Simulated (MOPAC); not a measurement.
# PM7 (COSMO methanol) run of C3H8InN (SMILES C/C=[N]\[InH][CH3])

We compute a geometry optimisation of C3H8InN. Input form: an ASE script.

The calculation is run with MOPAC 23.2.5.

6 further runs of the same task are left out: 1 that didn't finish, 5 set aside as unsound or not needed.

**1. Starting point**

C3H8InN: 13 atoms, total charge 0, spin state singlet. SMILES: `C/C=[N]\[InH][CH3]`. All atoms were displaced at random from a relaxed shape. The run starts from this shape.

Bond lengths: C1–C2 1.579 Å, C2–N3 1.360 Å, N3–In4 2.055 Å, In4–C5 2.285 Å, C1–H6 1.155 Å, C1–H7 1.037 Å, C1–H8 0.960 Å, C2–H9 1.007 Å, In4–H10 1.816 Å, C5–H11 1.207 Å, C5–H12 1.123 Å, C5–H13 0.764 Å. Some angles: C1–C2–N3 113.5°, C2–N3–In4 135.2°, N3–In4–C5 109.1°, C1–C2–H9 122.2°, N3–C2–H9 124.2°, C2–C1–H6 97.4°, C2–C1–H7 111.5°, C2–C1–H8 102.7°, N3–In4–H10 127.9°, C5–In4–H10 122.8°.

**2. A structure relaxation at PM7 (COSMO methanol)**

calc.py

```python
from ase.calculators.mopac import MOPAC
from ase.optimize import BFGS
from ase import Atoms

atoms = Atoms(
    ['C', 'C', 'N', 'In', 'C', 'H', 'H', 'H', 'H', 'H', 'H', 'H', 'H'],
    positions=[
        [-2.106854, 1.364130, 0.713380],
        [-0.609832, 1.768436, 1.010402],
        [0.299718, 0.940799, 0.430100],
        [0.211657, -0.865172, -0.547284],
        [2.322137, -1.722137, -0.729480],
        [-2.440292, 2.363572, 0.240516],
        [-2.162706, 0.474961, 0.182143],
        [-2.413502, 1.046348, 1.565567],
        [-0.371225, 2.595655, 1.532254],
        [-1.265554, -1.762937, -1.102707],
        [2.600297, -1.795618, -1.901575],
        [2.495263, -2.830803, -0.764912],
        [2.938081, -1.446771, -0.370932],
    ],
)
calc = MOPAC(label="job", method="PM7", task="1SCF GRADIENTS EPS=32.6 AUX(PRECISION=6) THREADS=1")
atoms.calc = calc
opt = BFGS(atoms, trajectory="opt.traj")
done = opt.run(fmax=0.05, steps=80)
print("converged:", done)
epot = atoms.get_potential_energy()
print("E =", round(epot, 6), "eV")
print("forces (eV/A):")
for sym, f in zip(atoms.get_chemical_symbols(), atoms.get_forces()):
    print(f"{sym:2s} {f[0]:10.5f} {f[1]:10.5f} {f[2]:10.5f}")
print("dipole (e A):", atoms.get_dipole_moment().round(4))
print("heat of formation (kcal/mol): %.4f" % (calc.get_final_heat_of_formation() / 0.0433641153))
print("final positions (A):")
for atom in atoms:
    print(f"{atom.symbol:2s} {atom.x:11.6f} {atom.y:11.6f} {atom.z:11.6f}")
```

Command:

```bash
$ export ASE_MOPAC_COMMAND="mopac PREFIX.mop > /dev/null 2>&1"
$ python calc.py
```

Output:

```text
Step          Energy          fmax
BFGS:    0         5.483011       12.188212
BFGS:    1         3.254159       12.900978
BFGS:    2         2.879271        6.897234
BFGS:    3         2.408514        2.657626
BFGS:    4         2.222815        1.802522
BFGS:    5         2.093671        1.936542
BFGS:    6         1.952937        0.729827
BFGS:    7         1.933672        0.420356
BFGS:    8         1.903625        0.478872
BFGS:    9         1.893530        0.344874
BFGS:   10         1.886145        0.189358
BFGS:   11         1.883172        0.183354
BFGS:   12         1.879478        0.181940
BFGS:   13         1.875101        0.191436
BFGS:   14         1.871651        0.186745
BFGS:   15         1.865013        0.221360
BFGS:   16         1.862229        0.172344
BFGS:   17         1.860987        0.102199
BFGS:   18         1.859471        0.138773
BFGS:   19         1.856319        0.151557
BFGS:   20         1.854371        0.193834
BFGS:   21         1.852236        0.167570
BFGS:   22         1.850512        0.094974
BFGS:   23         1.849396        0.099528
BFGS:   24         1.848316        0.076753
BFGS:   25         1.847180        0.079353
BFGS:   26         1.846462        0.083171
BFGS:   27         1.845212        0.092294
BFGS:   28         1.845210        0.051626
BFGS:   29         1.844965        0.033059
converged: True
E = 1.844965 eV
forces (eV/A):
C    -0.00289    0.00542    0.00087
C    -0.01065    0.00801   -0.03025
N     0.00558    0.00095   -0.00498
In    0.02077   -0.00159    0.01189
C    -0.01028   -0.00861    0.00285
H     0.01020   -0.01358   -0.00657
H    -0.01668    0.02339    0.00962
H     0.01043   -0.00516    0.00541
H    -0.00567   -0.02266    0.01750
H    -0.00705    0.00202   -0.01273
H    -0.00437    0.01240    0.01153
H     0.01269    0.00641    0.00500
H    -0.00209   -0.00701   -0.01014
dipole (e A): [-0.7368 -0.3117 -0.2582]
heat of formation (kcal/mol): 42.5459
final positions (A):
C    -2.098053    1.437012    0.755422
C    -0.616168    1.646466    0.921042
N     0.334615    0.908676    0.525984
In    0.406742   -0.930731   -0.561446
C     2.333498   -1.844892   -0.919855
H    -2.581902    2.336931    0.350243
H    -2.356398    0.605180    0.089756
H    -2.572047    1.230113    1.725589
H    -0.381268    2.584757    1.464389
H    -0.976388   -1.812190   -1.125589
H     2.603752   -1.735196   -1.968674
H     2.291192   -2.906755   -0.687107
H     3.109613   -1.388909   -0.312281
```

The calculator wrote job.mop:

```
PM7 1SCF GRADIENTS EPS=32.6 AUX(PRECISION=6) THREADS=1 DISP RELSCF=0.0001 
Title: ASE calculation

 C  -2.09805287734201 1 1.437011530371612 1 0.7554218113406423 1
 C  -0.6161675498248461 1 1.646466468924584 1 0.9210423024483624 1
 N  0.3346151055879799 1 0.9086761149613795 1 0.5259837865092304 1
 In 0.40674221455676896 1 -0.9307309509773527 1 -0.561446400458719 1
 C  2.3334975713894837 1 -1.8448922937410552 1 -0.919855351349454 1
 H  -2.5819018496813513 1 2.3369314863224044 1 0.35024300682529175 1
 H  -2.356398355117596 1 0.6051801365280522 1 0.08975579151057171 1
 H  -2.57204729476668 1 1.2301129709952043 1 1.725588924949978 1
 H  -0.38126782628679634 1 2.5847571496134383 1 1.4643894114064155 1
 H  -0.9763878886968511 1 -1.812190061148044 1 -1.1255891257116464 1
 H  2.6037524723884227 1 -1.7351955462027426 1 -1.9686742105553012 1
 H  2.2911919928217914 1 -2.9067550639482804 1 -0.6871065797034587 1
 H  3.1096125089084534 1 -1.3889089123469491 1 -0.312281334202255 1
```

Wall time 2.3 s (1 thread of Arm Neoverse N1, shared host).

The path in brief:

```csv
step,energy from the first frame kept (eV),largest force (eV/Å)
0,0.0000,12.1882
2,-2.6037,6.8972
4,-3.2602,1.8025
6,-3.5301,0.7298
8,-3.5794,0.4789
10,-3.5969,0.1894
12,-3.6035,0.1819
14,-3.6114,0.1867
16,-3.6208,0.1723
18,-3.6235,0.1388
20,-3.6286,0.1938
22,-3.6325,0.0950
24,-3.6347,0.0768
26,-3.6365,0.0832
28,-3.6378,0.0516
29,-3.6380,0.0331
```

After the run. Bond lengths: C1–C2 1.506 Å, C2–N3 1.267 Å, N3–In4 2.138 Å, In4–C5 2.163 Å, C1–H6 1.099 Å, C1–H7 1.096 Å, C1–H8 1.099 Å, C2–H9 1.109 Å, In4–H10 1.734 Å, C5–H11 1.089 Å, C5–H12 1.088 Å, C5–H13 1.086 Å. Some angles: C1–C2–N3 128.6°, C2–N3–In4 133.2°, N3–In4–C5 118.6°, C1–C2–H9 112.3°, N3–C2–H9 119.1°, C2–C1–H6 111.1°, C2–C1–H7 113.8°, C2–C1–H8 110.7°, N3–In4–H10 125.2°, C5–In4–H10 116.2°.

**3. What came out**

At PM7 (COSMO methanol):

| quantity | value |
| --- | --- |
| total energy at the end | -26.31092 Eh |
| dipole moment | 4.04 D |
| HOMO energy | -8.91 eV |
| LUMO energy | 0.87 eV |
| HOMO–LUMO gap | 9.79 eV |
| dispersion energy | -2.24 kJ/mol |
| heat of formation | 42.5 kcal/mol |

In words: At the final geometry: Bond lengths: C1–C2 1.506 Å, C2–N3 1.267 Å, N3–In4 2.138 Å, In4–C5 2.163 Å, C1–H6 1.099 Å, C1–H7 1.096 Å, C1–H8 1.099 Å, C2–H9 1.109 Å, In4–H10 1.734 Å, C5–H11 1.089 Å, C5–H12 1.088 Å, C5–H13 1.086 Å. Some angles: C1–C2–N3 128.6°, C2–N3–In4 133.2°, N3–In4–C5 118.6°, C1–C2–H9 112.3°, N3–C2–H9 119.1°, C2–C1–H6 111.1°, C2–C1–H7 113.8°, C2–C1–H8 110.7°, N3–In4–H10 125.2°, C5–In4–H10 116.2°. The optimisation took 29 steps and changed the energy by -3.638 eV.
